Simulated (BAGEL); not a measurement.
# BN2H4F (SMILES NB(N)F): RI-MP2/6-311+G(d,p) (density fitting with qzvpp-jkfit)

Aim: the energy change on altering one bond length of BN2H4F at RI-MP2/6-311+G** (density fitting with qzvpp-jkfit), from 2 runs. 

Program for the calculation: BAGEL 1.2.2.

**1. The molecule**

The species is BN2H4F (8 atoms), meant as a singlet with charge 0. SMILES: `NB(N)F`. The coordinates come from a PBE0-D4/def2-TZVP relaxation.

Bond lengths: N1–B2 1.409 Å, B2–N3 1.409 Å, B2–F4 1.350 Å, N1–H5 1.003 Å, N1–H6 1.002 Å, N3–H7 1.002 Å, N3–H8 1.003 Å. Angles: N1–B2–N3 124.8°, N1–B2–F4 117.6°, N3–B2–F4 117.6°, B2–N1–H5 121.2°, B2–N1–H6 124.3°, B2–N3–H7 124.3°, B2–N3–H8 121.2°, H5–N1–H6 114.5°, H7–N3–H8 114.5°.

**2. A single-point energy at RI-MP2/6-311+G(d,p) (density fitting with qzvpp-jkfit)**

Contents of calc.json:

```json
{ "bagel": [

{
  "title": "molecule",
  "basis": "6-311+gss.json",
  "df_basis": "qzvpp-jkfit",
  "angstrom": "true",
  "geometry": [
    { "atom": "N", "xyz": [   -0.498800,    1.126200,   -0.251400 ] },
    { "atom": "B", "xyz": [   -0.102600,   -0.220500,   -0.374700 ] },
    { "atom": "N", "xyz": [    0.632300,   -0.934100,    0.593100 ] },
    { "atom": "F", "xyz": [   -0.452700,   -0.874800,   -1.502100 ] },
    { "atom": "H", "xyz": [   -1.022300,    1.582800,   -0.975200 ] },
    { "atom": "H", "xyz": [   -0.293400,    1.705100,    0.540500 ] },
    { "atom": "H", "xyz": [    0.943100,   -0.548000,    1.464100 ] },
    { "atom": "H", "xyz": [    0.886500,   -1.893900,    0.449900 ] }
  ]
},
{
  "title": "hf"
},
{
  "title": "mp2",
  "ncore": 4
}

]}
```

The basis set 6-311+G** is read from a file made from the Basis Set Exchange's data (not shown).

Launch:

```
$ BAGEL_NUM_THREADS=1 BAGEL calc.json > calc.out
```

What it wrote:

```text
* using 1 threads per process

  ===============================================================
  ===============================================================

  *** Geometry ***

  { "atom" : "N", "xyz" : [     -0.942595,      2.128210,     -0.475077 ] },
  { "atom" : "B", "xyz" : [     -0.193886,     -0.416685,     -0.708080 ] },
  { "atom" : "N", "xyz" : [      1.194874,     -1.765193,      1.120797 ] },
  { "atom" : "F", "xyz" : [     -0.855479,     -1.653132,     -2.838558 ] },
  { "atom" : "H", "xyz" : [     -1.931867,      2.991059,     -1.842861 ] },
  { "atom" : "H", "xyz" : [     -0.554446,      3.222172,      1.021397 ] },
  { "atom" : "H", "xyz" : [      1.782201,     -1.035570,      2.766748 ] },
  { "atom" : "H", "xyz" : [      1.675242,     -3.578952,      0.850188 ] },

  Number of auxiliary basis functions:      378

  Since a DF basis is specified, we compute 2- and 3-index integrals:
    o Being stored without compression. Storage requirement is 0.038 GB

  Number of basis functions:      112
  Number of electrons      :       32

    * METHOD: MOLECULE                             0.15

  *** RHF ***

  === Nuclear Repulsion ===
   114.9610438144

      * DIIS with orbital gradients will be used.

  === RHF iteration (6-311+gss.json) ===
      0       -235.14572304          0.03532906           0.04
      1       -235.45979427          0.02051180           0.04
      2       -235.58063374          0.00166081           0.04
      3       -235.58203319          0.00057604           0.04
      4       -235.58214130          0.00010619           0.04
      5       -235.58214701          0.00001937           0.04
      6       -235.58214727          0.00000500           0.04
      7       -235.58214729          0.00000150           0.04
      8       -235.58214729          0.00000056           0.04
      9       -235.58214729          0.00000020           0.04
     10       -235.58214729          0.00000008           0.04
     11       -235.58214729          0.00000003           0.04
     12       -235.58214729          0.00000001           0.05
    * SCF iteration converged.

    * Permanent dipole moment:
           (   -0.253827,    -0.474695,    -0.817831) a.u.

    * METHOD: HF                                   0.68

  *** RHF ***

  === Nuclear Repulsion ===
   114.9610438144

      * DIIS with orbital gradients will be used.

  === RHF iteration (6-311+gss.json) ===
      0       -235.58214729          0.00000000           0.05
    * SCF iteration converged.

    * Permanent dipole moment:
           (   -0.253827,    -0.474695,    -0.817831) a.u.

  === DF-MP2 calculation ===

    * freezing 4 orbitals
    * 3-index integral transformation done
    * assembly done

      MP2 correlation energy:   -0.6565983821      0.05

      MP2 total energy:       -236.2387456690

    * METHOD: MP2                                  0.16

  ===============================================================
```

Wall time 1.1 s (1 thread of Arm Neoverse V2, shared host).

**3. The distorted shape, same level**

Contents of input.json:

```json
{ "bagel": [

{
  "title": "molecule",
  "basis": "6-311+gss.json",
  "df_basis": "qzvpp-jkfit",
  "angstrom": true,
  "geometry": [
    { "atom": "N", "xyz": [   -0.575056,    1.414126,   -0.208442 ] },
    { "atom": "B", "xyz": [   -0.178856,    0.067426,   -0.331742 ] },
    { "atom": "N", "xyz": [    0.556044,   -0.646174,    0.636058 ] },
    { "atom": "F", "xyz": [   -0.528956,   -0.586874,   -1.459142 ] },
    { "atom": "H", "xyz": [   -1.098556,    1.870726,   -0.932242 ] },
    { "atom": "H", "xyz": [   -0.369656,    1.993026,    0.583458 ] },
    { "atom": "H", "xyz": [    0.866844,   -0.260074,    1.507058 ] },
    { "atom": "H", "xyz": [    0.886500,   -1.893900,    0.449900 ] }
  ]
},
{ "title": "hf" },
{ "title": "mp2", "ncore": 4 }

]}
```

The basis set 6-311+G** is read from a file made from the Basis Set Exchange's data (not shown).

Launch:

```
$ BAGEL_NUM_THREADS=1 BAGEL input.json > input.out
```

What it wrote:

```text
* using 1 threads per process

  ===============================================================
  ===============================================================

  *** Geometry ***

  { "atom" : "N", "xyz" : [     -1.086698,      2.672311,     -0.393898 ] },
  { "atom" : "B", "xyz" : [     -0.337989,      0.127417,     -0.626902 ] },
  { "atom" : "N", "xyz" : [      1.050771,     -1.221092,      1.201975 ] },
  { "atom" : "F", "xyz" : [     -0.999582,     -1.109031,     -2.757379 ] },
  { "atom" : "H", "xyz" : [     -2.075970,      3.535160,     -1.761682 ] },
  { "atom" : "H", "xyz" : [     -0.698549,      3.766273,      1.102576 ] },
  { "atom" : "H", "xyz" : [      1.638098,     -0.491469,      2.847927 ] },
  { "atom" : "H", "xyz" : [      1.675242,     -3.578952,      0.850188 ] },

  Number of auxiliary basis functions:      378

  Since a DF basis is specified, we compute 2- and 3-index integrals:
    o Being stored without compression. Storage requirement is 0.038 GB

  Number of basis functions:      112
  Number of electrons      :       32

    * METHOD: MOLECULE                             0.15

  *** RHF ***

  === Nuclear Repulsion ===
   113.7402041654

      * DIIS with orbital gradients will be used.

  === RHF iteration (6-311+gss.json) ===
      0       -235.07857962          0.03538990           0.04
      1       -235.38923505          0.02161401           0.04
      2       -235.52768451          0.00177681           0.04
      3       -235.52944754          0.00055181           0.04
      4       -235.52955923          0.00014509           0.04
      5       -235.52957092          0.00003440           0.04
      6       -235.52957192          0.00001138           0.04
      7       -235.52957201          0.00000311           0.04
      8       -235.52957202          0.00000158           0.04
      9       -235.52957202          0.00000045           0.04
     10       -235.52957202          0.00000020           0.04
     11       -235.52957202          0.00000007           0.04
     12       -235.52957202          0.00000002           0.04
     13       -235.52957202          0.00000001           0.04
    * SCF iteration converged.

    * Permanent dipole moment:
           (   -0.275933,    -0.392452,    -0.806197) a.u.

    * METHOD: HF                                   0.71

  *** RHF ***

  === Nuclear Repulsion ===
   113.7402041654

      * DIIS with orbital gradients will be used.

  === RHF iteration (6-311+gss.json) ===
      0       -235.52957202          0.00000000           0.04
    * SCF iteration converged.

    * Permanent dipole moment:
           (   -0.275933,    -0.392452,    -0.806197) a.u.

  === DF-MP2 calculation ===

    * freezing 4 orbitals
    * 3-index integral transformation done
    * assembly done

      MP2 correlation energy:   -0.6642136564      0.04

      MP2 total energy:       -236.1937856729

    * METHOD: MP2                                  0.14

  ===============================================================
```

It took 1.1 s on 1 thread of Arm Neoverse V2, shared host.

**4. Results**

At RI-MP2/6-311+G** (density fitting with qzvpp-jkfit), 4 core orbitals frozen:

```
                                                         quantity          value
                                        first shape: total energy  -236.23875 Eh
         first shape: correlation energy (4 core orbitals frozen)     -656.6 mEh
                                    distorted shape: total energy  -236.19379 Eh
     distorted shape: correlation energy (4 core orbitals frozen)     -664.2 mEh
energy change with the N3–H8 bond stretched from 1.003 to 1.304 Å       1.223 eV
```

What this shows: With the N3–H8 bond stretched from 1.003 to 1.304 Å the energy rises by 1.22 eV (28 kcal/mol). The first shape isn't relaxed at this level, so the change isn't measured from a minimum.
